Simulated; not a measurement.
**CH6NPSi (SMILES C1NP[SiH2]1) at HF/3-21G**

Aim: the vertical singlet–triplet gap of CH6NPSi at HF/3-21G, from 2 runs. 

The calculation is run with an electronic-structure code.

102 further runs of the same task are left out: 102 set aside as unsound or not needed. Runs told in other sessions of the task aren't counted.

### 1 The molecule

The species is CH6NPSi (10 atoms), meant as a singlet with charge 0. As SMILES, `C1NP[SiH2]1`. The coordinates come from a PBE0-D4/def2-TZVP relaxation.

Bond lengths: C1–N2 1.466 Å, N2–P3 1.737 Å, C1–Si4 1.900 Å, P3–Si4 2.263 Å, C1–H5 1.094 Å, C1–H6 1.100 Å, N2–H7 1.012 Å, P3–H8 1.446 Å, Si4–H9 1.486 Å, Si4–H10 1.487 Å. Some angles: C1–N2–P3 108.8°, N2–C1–Si4 91.6°, N2–P3–Si4 73.5°, C1–Si4–P3 77.1°, C1–N2–H7 117.6°, P3–N2–H7 119.0°, N2–C1–H5 113.0°, N2–C1–H6 113.4°, Si4–C1–H5 118.7°, Si4–C1–H6 110.6°.

### 2 A single-point energy at HF/3-21G

in.yaml reads:

```yaml
crystal:
  periodic: [false, false, false]
  atoms:
    - symbol: C
      position_ang: [-0.518900, 0.753700, -0.280300]
    - symbol: N
      position_ang: [0.388700, 0.867200, 0.865200]
    - symbol: P
      position_ang: [0.973900, -0.716000, 1.275900]
    - symbol: Si
      position_ang: [0.382300, -0.797300, -0.907400]
    - symbol: H
      position_ang: [-0.525900, 1.647300, -0.910700]
    - symbol: H
      position_ang: [-1.554200, 0.512400, 0.003600]
    - symbol: H
      position_ang: [0.126500, 1.500500, 1.609100]
    - symbol: H
      position_ang: [-0.253100, -1.393600, 1.631500]
    - symbol: H
      position_ang: [1.493100, -0.499900, -1.848100]
    - symbol: H
      position_ang: [-0.429200, -1.925500, -1.435800]
basis:
  gaussian:
    orbitals: 3-21G.json
hamiltonian:
  xc: hf
accuracy: high
output:
  orbitals: {seedname: orbitals}
```

The basis set 3-21G is read from a file made from the Basis Set Exchange's data (not shown).

Run with:

```
$ dft run in.yaml --threads 1 --pin off --max-ram 3480MiB --events-out events.jsonl --progress --plain --runs-dir runs
```

The program printed:

```text
Warning: RAYON_NUM_THREADS=1 ignored (pool sized by the plan → 1); use --threads N
Functional definition: HF
  name "HF"
  exchange = exact_x
  correlation = 0
1398 factors; integrals over basis functions are off by at most 6.3e-9 eV
mean field evaluation 1: about -19634.6667 eV, gradient 2.1e1 eV
mean field evaluation 2: about -19635.1522 eV, gradient 2.2e1 eV
mean field evaluation 4: about -19636.4173 eV, gradient 2.8e0 eV
mean field evaluation 8: about -19636.4417 eV, gradient 1.5e-1 eV
mean field evaluation 16: about -19636.4419 eV, gradient 2.5e-8 eV
mean field -19636.44185636 eV, -721.6259281630 hartree, gradient 2.5e-8 eV, S^2 0.000000; 0 other end points of the search recorded, 0 dependent functions left out
reference -19636.44185636 eV, -721.6259281630 hartree; 24, 24 occupied and 32, 32 virtual orbitals, 1398 factors
Total energy: -19636.44185636 eV, -721.6259281630 hartree
```

Run time: 0.91 s. Hardware: 1 thread of Arm Neoverse V2, shared host; peak memory 0.14 GiB.

### 3 The triplet

molecule.yaml reads:

```yaml
crystal:
  periodic: [false, false, false]
  atoms:
    - {symbol: C, position_ang: [-0.518900, 0.753700, -0.280300]}
    - {symbol: "N", position_ang: [0.388700, 0.867200, 0.865200]}
    - {symbol: P, position_ang: [0.973900, -0.716000, 1.275900]}
    - {symbol: Si, position_ang: [0.382300, -0.797300, -0.907400]}
    - {symbol: H, position_ang: [-0.525900, 1.647300, -0.910700]}
    - {symbol: H, position_ang: [-1.554200, 0.512400, 0.003600]}
    - {symbol: H, position_ang: [0.126500, 1.500500, 1.609100]}
    - {symbol: H, position_ang: [-0.253100, -1.393600, 1.631500]}
    - {symbol: H, position_ang: [1.493100, -0.499900, -1.848100]}
    - {symbol: H, position_ang: [-0.429200, -1.925500, -1.435800]}
basis:
  gaussian:
    orbitals: 3-21G.json
magnetization:
  spin_polarized: true
  initial_magnetization: 2
accuracy: high
output: {orbitals: {seedname: orbitals}}
hamiltonian:
  xc: hf
```

The basis set 3-21G is read from a file made from the Basis Set Exchange's data (not shown).

Run with:

```
$ dft run molecule.yaml --threads 1 --pin off --max-ram 3480MiB --events-out events.jsonl --progress --plain --runs-dir runs
```

The program printed, cut to the lines that bear on the results:

```text
Warning: RAYON_NUM_THREADS=1 ignored (pool sized by the plan → 1); use --threads N
[... 2 set-up lines as earlier in the session ...]
[...]
1398 factors; integrals over basis functions are off by at most 6.3e-9 eV
[...]
mean field -19631.70654426 eV, -721.4519086528 hartree, gradient 2.7e-8 eV, S^2 2.018288; 4 other end points of the search recorded, 0 dependent functions left out
reference -19631.70654426 eV, -721.4519086528 hartree; 25, 23 occupied and 31, 33 virtual orbitals, 1398 factors
Total energy: -19631.70654426 eV, -721.4519086528 hartree
```

Run time: 4.8 s. Hardware: 1 thread of Arm Neoverse V2, shared host; peak memory 0.17 GiB.

### 4 What came out

At HF/3-21G:

| quantity | value |
| --- | --- |
| singlet: total energy | -721.62593 Eh |
| singlet: HOMO energy | -9.33 eV |
| singlet: LUMO energy | 3.02 eV |
| singlet: HOMO–LUMO gap | 12.36 eV |
| triplet: total energy | -721.45191 Eh |
| triplet: HOMO energy (highest over α and β) | -4.21 eV |
| triplet: LUMO energy (lowest over α and β) | -0.99 eV |
| triplet: ⟨S²⟩ | 2.018 |
| vertical energy of the triplet above the singlet | 4.735 eV |

At this shape the triplet lies 4.74 eV (109 kcal/mol) above the singlet.
